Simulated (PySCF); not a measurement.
# C3H8OSi: core binding energies at several levels of theory, part 2 of 3

PySCF 2.14.0. Atoms count from 0. Earlier steps stand in the parts before.

## (6) Core holes by ΔSCF: PBE, X2C

The job: settings as JSON, then the geometry in Å.

```
{"job": {"kind": "xps", "xc": "PBE"}, "charge": 0, "multiplicity": 1}
C      2.026472     1.198949     0.404933
O      1.100906     0.286436     0.929039
Si     0.124908    -0.710091     0.033579
C     -1.581387    -1.005888     0.639837
C     -1.485857    -0.087196    -0.619997
H      2.504018     1.733302     1.240138
H      1.544864     1.947835    -0.249558
H      2.821882     0.696441    -0.175323
H      0.884522    -1.749462    -0.705372
H     -1.904294    -0.512126     1.563491
H     -2.061072    -1.981023     0.500142
H     -1.907377    -0.486438    -1.549763
H     -1.761913     0.961708    -0.460243
```

Method: delta-SCF UKS PBE, pcX-2 on the ionised atom, pcseg-1 elsewhere, spin-free X2C.

The log of the run:

```text
ground state, core basis on atom 0 (C), 145 functions
  cycle   1  E = -483.90557613  |g| = 7.90e-01
  cycle   2  E = -483.41724814  |g| = 1.66e+00
  cycle   3  E = -484.04266995  |g| = 1.71e-01
  cycle   4  E = -484.04673715  |g| = 1.05e-01
  cycle   5  E = -484.04933721  |g| = 2.21e-02
  cycle   6  E = -484.04948315  |g| = 7.39e-03
  cycle   7  E = -484.04949600  |g| = 1.15e-03
  cycle   8  E = -484.04949801  |g| = 3.52e-04
  E(ground) = -484.04930936 Eh
hole in C 1s of atom 0
  cycle   1  E = -472.79308873  |g| = 1.51e+00
  cycle   2  E = -469.74603148  |g| = 2.72e+00
  cycle   3  E = -472.84261020  |g| = 1.02e+00
  cycle   4  E = -473.22400961  |g| = 5.43e-01
  cycle   5  E = -473.32601761  |g| = 1.73e-01
  cycle   6  E = -473.33632305  |g| = 6.60e-02
  cycle   7  E = -473.33839151  |g| = 1.76e-02
  cycle   8  E = -473.33856805  |g| = 5.91e-03
  cycle   9  E = -473.33859171  |g| = 9.89e-04
  cycle  10  E = -473.33859321  |g| = 5.97e-04
  cycle  11  E = -473.33859209  |g| = 2.78e-04
  E(ion) = -473.33841963 Eh   <S^2> = 0.7628   hole on atom = 1.000   binding energy = 291.458 eV
ground state, core basis on atom 1 (O), 145 functions
  cycle   1  E = -484.07937565  |g| = 1.15e-01
  cycle   2  E = -484.07845869  |g| = 8.11e-02
  cycle   3  E = -484.07821858  |g| = 8.94e-02
  cycle   4  E = -484.07962125  |g| = 5.70e-03
  cycle   5  E = -484.07962912  |g| = 1.65e-03
  cycle   6  E = -484.07963032  |g| = 3.85e-04
  E(ground) = -484.07968794 Eh
hole in O 1s of atom 1
  cycle   1  E = -463.51298587  |g| = 2.25e+00
  cycle   2  E = -462.01405592  |g| = 2.70e+00
  cycle   3  E = -464.07274580  |g| = 7.29e-01
  cycle   4  E = -464.15699986  |g| = 5.52e-01
  cycle   5  E = -464.32802353  |g| = 1.53e-01
  cycle   6  E = -464.34028498  |g| = 4.57e-02
  cycle   7  E = -464.34129300  |g| = 9.45e-03
  cycle   8  E = -464.34132788  |g| = 2.48e-03
  cycle   9  E = -464.34133167  |g| = 9.34e-04
  cycle  10  E = -464.34133229  |g| = 3.73e-04
  E(ion) = -464.34164979 Eh   <S^2> = 0.7566   hole on atom = 1.000   binding energy = 537.099 eV
ground state, core basis on atom 2 (Si), 156 functions
  cycle   1  E = -484.12385054  |g| = 2.76e-01
  cycle   2  E = -484.12131325  |g| = 1.43e-01
  cycle   3  E = -484.11820673  |g| = 1.87e-01
  cycle   4  E = -484.12478767  |g| = 2.30e-02
  cycle   5  E = -484.12488718  |g| = 4.62e-03
  cycle   6  E = -484.12489315  |g| = 1.41e-03
  cycle   7  E = -484.12489476  |g| = 2.87e-04
  E(ground) = -484.12502257 Eh
hole in Si 1s of atom 2
  cycle   1  E = -415.29579121  |g| = 4.42e+00
  cycle   2  E = -414.93178972  |g| = 2.50e+00
  cycle   3  E = -415.61177268  |g| = 1.14e+00
  cycle   4  E = -416.25347860  |g| = 5.14e-01
  cycle   5  E = -416.35607163  |g| = 2.31e-01
  cycle   6  E = -416.37953198  |g| = 6.86e-02
  cycle   7  E = -416.38050972  |g| = 4.45e-02
  cycle   8  E = -416.38153781  |g| = 5.53e-03
  cycle   9  E = -416.38155025  |g| = 2.08e-03
  cycle  10  E = -416.38155298  |g| = 4.12e-04
  E(ion) = -416.38171465 Eh   <S^2> = 0.7516   hole on atom = 1.000   binding energy = 1843.389 eV
hole in Si 2p of atom 2
  cycle   1  E = -479.88316602  |g| = 1.24e+00
  cycle   2  E = -479.48574026  |g| = 1.39e+00
  cycle   3  E = -480.10917274  |g| = 4.33e-01
  cycle   4  E = -480.19868579  |g| = 1.81e-01
  cycle   5  E = -480.21076885  |g| = 7.30e-02
  cycle   6  E = -480.21303160  |g| = 2.97e-02
  cycle   7  E = -480.21344066  |g| = 4.14e-03
  cycle   8  E = -480.21344878  |g| = 1.58e-03
  cycle   9  E = -480.21345019  |g| = 3.93e-04
  E(ion) = -480.21363741 Eh   <S^2> = 0.7515   hole on atom = 1.002   binding energy = 106.434 eV
  2p3/2 = 106.189 eV   2p1/2 = 106.814 eV
ground state, core basis on atom 3 (C), 145 functions
  cycle   1  E = -484.05023268  |g| = 7.60e-02
  cycle   2  E = -484.05008070  |g| = 3.76e-02
  cycle   3  E = -484.05011284  |g| = 3.91e-02
  cycle   4  E = -484.05041901  |g| = 1.06e-02
  cycle   5  E = -484.05044711  |g| = 1.27e-03
  cycle   6  E = -484.05044668  |g| = 5.15e-04
  cycle   7  E = -484.05044688  |g| = 3.79e-05
  E(ground) = -484.05009069 Eh
hole in C 1s of atom 3
  cycle   1  E = -472.84883010  |g| = 1.53e+00
  cycle   2  E = -471.72621048  |g| = 2.12e+00
  cycle   3  E = -473.36468889  |g| = 3.67e-01
  cycle   4  E = -473.39843209  |g| = 2.48e-01
  cycle   5  E = -473.41954258  |g| = 9.11e-02
  cycle   6  E = -473.42274498  |g| = 1.84e-02
  cycle   7  E = -473.42290509  |g| = 5.26e-03
  cycle   8  E = -473.42292102  |g| = 1.10e-03
  cycle   9  E = -473.42292136  |g| = 5.27e-04
  cycle  10  E = -473.42292204  |g| = 1.55e-04
  E(ion) = -473.42266073 Eh   <S^2> = 0.7623   hole on atom = 1.000   binding energy = 289.187 eV
```

Wall time 19 s (1 thread of Arm Neoverse V1, shared host); peak memory 0.52 GiB.

Binding energies by hole, beside the orbital energy of the ground state; the difference holds orbital relaxation and, for a density functional, its self-interaction error:

```
       hole  stands for                                        environment  ΔSCF (eV; 2p as the shell's mean)  −ε (eV)   ⟨S²⟩
  C1s on C0          C0                          methyl carbon bonded to O                             291.46    270.4  0.763
  O1s on O1          O1                             oxygen bonded to C, Si                             537.10    510.6  0.757
Si1s on Si2         Si2  silicon bonded to 2 C, O, H, in a 3-membered ring                            1843.39   1783.6  0.752
Si2p on Si2         Si2  silicon bonded to 2 C, O, H, in a 3-membered ring                             106.40     94.2  0.751
  C1s on C3      C3, C4                         three-membered-ring carbon                             289.19    268.9  0.762
```

Each hole run stands for the others of its class of like atoms.

With the spin-orbit splitting: Si2 2p3/2 106.19, 2p1/2 106.81 eV. The table gives each 2p level as the mean over the whole 2p shell (two parts 2p3/2, one part 2p1/2), which differs a little from the single hole in the log.

## (7) X-ray photoelectron lines: HF, X2C

Settings changed since step 6:

```diff
@@ -1,2 +1,2 @@
-{"job": {"kind": "xps", "xc": "PBE"}, "charge": 0, "multiplicity": 1}
+{"job": {"kind": "xps", "xc": "HF"}, "charge": 0, "multiplicity": 1}
 C      2.026472     1.198949     0.404933
```

With the program's defaults for keys left out, this is: delta-SCF UKS HF, pcX-2 on the ionised atom, pcseg-1 elsewhere, spin-free X2C.

The log of the run:

```text
ground state, core basis on atom 0 (C), 145 functions
  cycle   1  E = -482.54490644  |g| = 5.30e-01
  cycle   2  E = -482.60659685  |g| = 2.87e-01
  cycle   3  E = -482.62233696  |g| = 6.94e-02
  cycle   4  E = -482.62367394  |g| = 1.20e-02
  cycle   5  E = -482.62371778  |g| = 2.40e-03
  cycle   6  E = -482.62372027  |g| = 5.34e-04
  cycle   7  E = -482.62372044  |g| = 1.55e-04
  E(ground) = -482.62372044 Eh
hole in C 1s of atom 0
  cycle   1  E = -471.33260959  |g| = 1.48e+00
  cycle   2  E = -471.68578023  |g| = 7.57e-01
  cycle   3  E = -471.86726688  |g| = 1.20e-01
  cycle   4  E = -471.87295128  |g| = 3.62e-02
  cycle   5  E = -471.87374474  |g| = 1.84e-02
  cycle   6  E = -471.87431630  |g| = 1.11e-02
  cycle   7  E = -471.87465629  |g| = 4.42e-03
  cycle   8  E = -471.87470652  |g| = 1.77e-03
  cycle   9  E = -471.87471230  |g| = 8.09e-04
  cycle  10  E = -471.87471363  |g| = 4.39e-04
  E(ion) = -471.87471363 Eh   <S^2> = 0.7947   hole on atom = 1.000   binding energy = 292.495 eV
ground state, core basis on atom 1 (O), 145 functions
  cycle   1  E = -482.65936049  |g| = 3.95e-02
  cycle   2  E = -482.65951356  |g| = 9.13e-03
  cycle   3  E = -482.65952579  |g| = 5.34e-03
  cycle   4  E = -482.65953041  |g| = 5.76e-04
  cycle   5  E = -482.65953057  |g| = 2.25e-04
  E(ground) = -482.65953057 Eh
hole in O 1s of atom 1
  cycle   1  E = -462.09142521  |g| = 2.21e+00
  cycle   2  E = -462.61284596  |g| = 1.18e+00
  cycle   3  E = -462.90968215  |g| = 1.07e-01
  cycle   4  E = -462.91302357  |g| = 2.22e-02
  cycle   5  E = -462.91337484  |g| = 1.21e-02
  cycle   6  E = -462.91352317  |g| = 4.65e-03
  cycle   7  E = -462.91354933  |g| = 1.46e-03
  cycle   8  E = -462.91355182  |g| = 5.53e-04
  cycle   9  E = -462.91355237  |g| = 2.61e-04
  E(ion) = -462.91355237 Eh   <S^2> = 0.7687   hole on atom = 1.000   binding energy = 537.315 eV
ground state, core basis on atom 2 (Si), 156 functions
  cycle   1  E = -482.70174984  |g| = 8.58e-02
  cycle   2  E = -482.70220507  |g| = 3.13e-02
  cycle   3  E = -482.70235167  |g| = 1.17e-02
  cycle   4  E = -482.70237757  |g| = 1.01e-03
  cycle   5  E = -482.70237813  |g| = 3.88e-04
  E(ground) = -482.70237813 Eh
hole in Si 1s of atom 2
  cycle   1  E = -413.75075291  |g| = 4.32e+00
  cycle   2  E = -414.67494759  |g| = 1.03e+00
  cycle   3  E = -414.79317817  |g| = 1.30e-01
  cycle   4  E = -414.79917086  |g| = 4.50e-02
  cycle   5  E = -414.80004551  |g| = 9.92e-03
  cycle   6  E = -414.80012465  |g| = 4.53e-03
  cycle   7  E = -414.80015862  |g| = 2.42e-03
  cycle   8  E = -414.80017497  |g| = 1.55e-03
  cycle   9  E = -414.80018417  |g| = 8.72e-04
  cycle  10  E = -414.80018816  |g| = 3.43e-04
  E(ion) = -414.80018816 Eh   <S^2> = 0.7564   hole on atom = 1.000   binding energy = 1847.713 eV
hole in Si 2p of atom 2
  cycle   1  E = -478.46456973  |g| = 1.21e+00
  cycle   2  E = -478.73895172  |g| = 4.36e-01
  cycle   3  E = -478.78283314  |g| = 5.24e-02
  cycle   4  E = -478.78411225  |g| = 2.30e-02
  cycle   5  E = -478.78442110  |g| = 8.08e-03
  cycle   6  E = -478.78449530  |g| = 4.13e-03
  cycle   7  E = -478.78453075  |g| = 2.09e-03
  cycle   8  E = -478.78454265  |g| = 1.15e-03
  cycle   9  E = -478.78454691  |g| = 5.59e-04
  cycle  10  E = -478.78454815  |g| = 2.97e-04
  E(ion) = -478.78454815 Eh   <S^2> = 0.7594   hole on atom = 1.002   binding energy = 106.610 eV
  2p3/2 = 106.421 eV   2p1/2 = 107.015 eV
ground state, core basis on atom 3 (C), 145 functions
  cycle   1  E = -482.62623642  |g| = 2.97e-02
  cycle   2  E = -482.62636863  |g| = 6.04e-03
  cycle   3  E = -482.62637899  |g| = 3.16e-03
  cycle   4  E = -482.62638160  |g| = 7.05e-04
  cycle   5  E = -482.62638188  |g| = 2.53e-04
  E(ground) = -482.62638188 Eh
hole in C 1s of atom 3
  cycle   1  E = -471.40984758  |g| = 1.50e+00
  cycle   2  E = -471.74367918  |g| = 8.38e-01
  cycle   3  E = -471.97775667  |g| = 1.09e-01
  cycle   4  E = -471.98312108  |g| = 2.34e-02
  cycle   5  E = -471.98378563  |g| = 1.55e-02
  cycle   6  E = -471.98419437  |g| = 9.07e-03
  cycle   7  E = -471.98440469  |g| = 3.61e-03
  cycle   8  E = -471.98443311  |g| = 1.40e-03
  cycle   9  E = -471.98443687  |g| = 4.05e-04
  E(ion) = -471.98443687 Eh   <S^2> = 0.7934   hole on atom = 1.000   binding energy = 289.582 eV
```

Wall time 21 s (1 thread of Arm Neoverse V1, shared host); peak memory 0.48 GiB.

The holes in one table. −ε is the ground-state orbital energy:

```
       hole  stands for                                        environment  ΔSCF (eV; 2p as the shell's mean)  −ε (eV)   ⟨S²⟩
  C1s on C0          C0                          methyl carbon bonded to O                             292.50    307.2  0.795
  O1s on O1          O1                             oxygen bonded to C, Si                             537.32    559.7  0.769
Si1s on Si2         Si2  silicon bonded to 2 C, O, H, in a 3-membered ring                            1847.71   1876.3  0.756
Si2p on Si2         Si2  silicon bonded to 2 C, O, H, in a 3-membered ring                             106.62    115.3  0.759
  C1s on C3      C3, C4                         three-membered-ring carbon                             289.58    305.2  0.793
```

Each hole run stands for the others of its class of like atoms.

With the spin-orbit splitting: Si2 2p3/2 106.42, 2p1/2 107.02 eV. The table gives each 2p level as the mean over the whole 2p shell (two parts 2p3/2, one part 2p1/2), which differs a little from the single hole in the log.

## (8) X-ray photoelectron lines: SCAN, X2C

Settings changed since step 7:

```diff
@@ -1,2 +1,2 @@
-{"job": {"kind": "xps", "xc": "HF"}, "charge": 0, "multiplicity": 1}
+{"job": {"kind": "xps", "basis": "pcX-1"}, "charge": 0, "multiplicity": 1}
 C      2.026472     1.198949     0.404933
```

Method: delta-SCF UKS SCAN, pcX-1 on the ionised atom, pcseg-1 elsewhere, spin-free X2C.

The log of the run:

```text
ground state, core basis on atom 0 (C), 124 functions
  cycle   1  E = -484.20292720  |g| = 7.32e-01
  cycle   2  E = -483.94291866  |g| = 1.29e+00
  cycle   3  E = -484.32219690  |g| = 1.27e-01
  cycle   4  E = -484.32456390  |g| = 6.91e-02
  cycle   5  E = -484.32575775  |g| = 1.51e-02
  cycle   6  E = -484.32582470  |g| = 4.73e-03
  cycle   7  E = -484.32582822  |g| = 1.06e-03
  cycle   8  E = -484.32582915  |g| = 3.59e-04
  E(ground) = -484.36710862 Eh
hole in C 1s of atom 0
  cycle   1  E = -473.03279318  |g| = 1.49e+00
  cycle   2  E = -470.71815928  |g| = 2.38e+00
  cycle   3  E = -473.15135567  |g| = 9.52e-01
  cycle   4  E = -473.50611505  |g| = 4.35e-01
  cycle   5  E = -473.57241783  |g| = 1.36e-01
  cycle   6  E = -473.57822561  |g| = 5.17e-02
  cycle   7  E = -473.57956386  |g| = 1.32e-02
  cycle   8  E = -473.57967051  |g| = 5.03e-03
  cycle   9  E = -473.57969195  |g| = 1.68e-03
  cycle  10  E = -473.57969569  |g| = 1.07e-03
  cycle  11  E = -473.57969751  |g| = 6.29e-04
  cycle  12  E = -473.57969850  |g| = 1.71e-04
  E(ion) = -473.62010624 Eh   <S^2> = 0.7734   hole on atom = 1.000   binding energy = 292.441 eV
ground state, core basis on atom 1 (O), 124 functions
  cycle   1  E = -484.32903133  |g| = 4.07e-02
  cycle   2  E = -484.32879595  |g| = 4.67e-02
  cycle   3  E = -484.32936335  |g| = 6.16e-03
  cycle   4  E = -484.32936287  |g| = 6.37e-03
  cycle   5  E = -484.32937194  |g| = 3.61e-04
  E(ground) = -484.36825090 Eh
hole in O 1s of atom 1
  cycle   1  E = -463.73271820  |g| = 2.22e+00
  cycle   2  E = -463.12331826  |g| = 2.24e+00
  cycle   3  E = -464.44016034  |g| = 5.09e-01
  cycle   4  E = -464.47696242  |g| = 3.41e-01
  cycle   5  E = -464.54849501  |g| = 6.48e-02
  cycle   6  E = -464.55088371  |g| = 1.07e-02
  cycle   7  E = -464.55093572  |g| = 4.87e-03
  cycle   8  E = -464.55094742  |g| = 1.54e-03
  cycle   9  E = -464.55094950  |g| = 7.03e-04
  cycle  10  E = -464.55095050  |g| = 2.27e-04
  E(ion) = -464.59061225 Eh   <S^2> = 0.7616   hole on atom = 1.000   binding energy = 538.177 eV
ground state, core basis on atom 2 (Si), 136 functions
  cycle   1  E = -484.42568974  |g| = 1.82e-01
  cycle   2  E = -484.42571086  |g| = 3.98e-02
  cycle   3  E = -484.42552310  |g| = 4.30e-02
  cycle   4  E = -484.42582882  |g| = 1.34e-02
  cycle   5  E = -484.42586075  |g| = 8.12e-04
  cycle   6  E = -484.42586132  |g| = 1.72e-04
  E(ground) = -484.42613511 Eh
hole in Si 1s of atom 2
  cycle   1  E = -415.49036908  |g| = 4.35e+00
  cycle   2  E = -415.55933837  |g| = 2.15e+00
  cycle   3  E = -416.08418501  |g| = 8.86e-01
  cycle   4  E = -416.48402448  |g| = 3.53e-01
  cycle   5  E = -416.53712630  |g| = 1.36e-01
  cycle   6  E = -416.54483520  |g| = 4.58e-02
  cycle   7  E = -416.54528854  |g| = 2.91e-02
  cycle   8  E = -416.54573936  |g| = 3.63e-03
  cycle   9  E = -416.54574574  |g| = 1.79e-03
  cycle  10  E = -416.54574762  |g| = 3.29e-04
  E(ion) = -416.55357486 Eh   <S^2> = 0.7526   hole on atom = 1.000   binding energy = 1846.906 eV
hole in Si 2p of atom 2
  cycle   1  E = -480.14728152  |g| = 1.23e+00
  cycle   2  E = -479.97898596  |g| = 1.14e+00
  cycle   3  E = -480.40143424  |g| = 3.40e-01
  cycle   4  E = -480.46045482  |g| = 1.28e-01
  cycle   5  E = -480.46668393  |g| = 5.06e-02
  cycle   6  E = -480.46774834  |g| = 1.92e-02
  cycle   7  E = -480.46790854  |g| = 5.25e-03
  cycle   8  E = -480.46792223  |g| = 1.65e-03
  cycle   9  E = -480.46792287  |g| = 3.01e-04
  E(ion) = -480.47869597 Eh   <S^2> = 0.7513   hole on atom = 1.002   binding energy = 107.415 eV
  2p3/2 = 107.160 eV   2p1/2 = 107.784 eV
ground state, core basis on atom 3 (C), 124 functions
  cycle   1  E = -484.32553949  |g| = 4.80e-02
  cycle   2  E = -484.32500946  |g| = 6.29e-02
  cycle   3  E = -484.32609390  |g| = 8.94e-03
  cycle   4  E = -484.32611408  |g| = 3.58e-03
  cycle   5  E = -484.32611783  |g| = 6.76e-04
  cycle   6  E = -484.32611538  |g| = 3.21e-04
  E(ground) = -484.36771456 Eh
hole in C 1s of atom 3
  cycle   1  E = -473.09509174  |g| = 1.51e+00
  cycle   2  E = -472.37010555  |g| = 1.84e+00
  cycle   3  E = -473.62326741  |g| = 3.48e-01
  cycle   4  E = -473.66390434  |g| = 1.52e-01
  cycle   5  E = -473.67096145  |g| = 7.63e-02
  cycle   6  E = -473.67313573  |g| = 1.49e-02
  cycle   7  E = -473.67324476  |g| = 5.28e-03
  cycle   8  E = -473.67326670  |g| = 1.69e-03
  cycle   9  E = -473.67326912  |g| = 9.25e-04
  cycle  10  E = -473.67326985  |g| = 4.58e-04
  E(ion) = -473.71328869 Eh   <S^2> = 0.7712   hole on atom = 1.000   binding energy = 289.922 eV
```

Run time: 25 s. Hardware: 1 thread of Arm Neoverse V1, shared host; peak memory 0.42 GiB.

The holes in one table. −ε is the ground-state orbital energy:

| hole | stands for | environment | ΔSCF (eV; 2p as the shell's mean) | −ε (eV) | ⟨S²⟩ |
| --- | --- | --- | --- | --- | --- |
| C1s on C0 | C0 | methyl carbon bonded to O | 292.44 | 274.9 | 0.773 |
| O1s on O1 | O1 | oxygen bonded to C, Si | 538.18 | 516.4 | 0.762 |
| Si1s on Si2 | Si2 | silicon bonded to 2 C, O, H, in a 3-membered ring | 1846.91 | 1793.6 | 0.753 |
| Si2p on Si2 | Si2 | silicon bonded to 2 C, O, H, in a 3-membered ring | 107.37 | 96.5 | 0.751 |
| C1s on C3 | C3, C4 | three-membered-ring carbon | 289.92 | 273.2 | 0.771 |

Each hole run stands for the others of its class of like atoms.

With the spin-orbit splitting: Si2 2p3/2 107.16, 2p1/2 107.78 eV. The table gives each 2p level as the mean over the whole 2p shell (two parts 2p3/2, one part 2p1/2), which differs a little from the single hole in the log.

(Continued in part 3 of 3.)
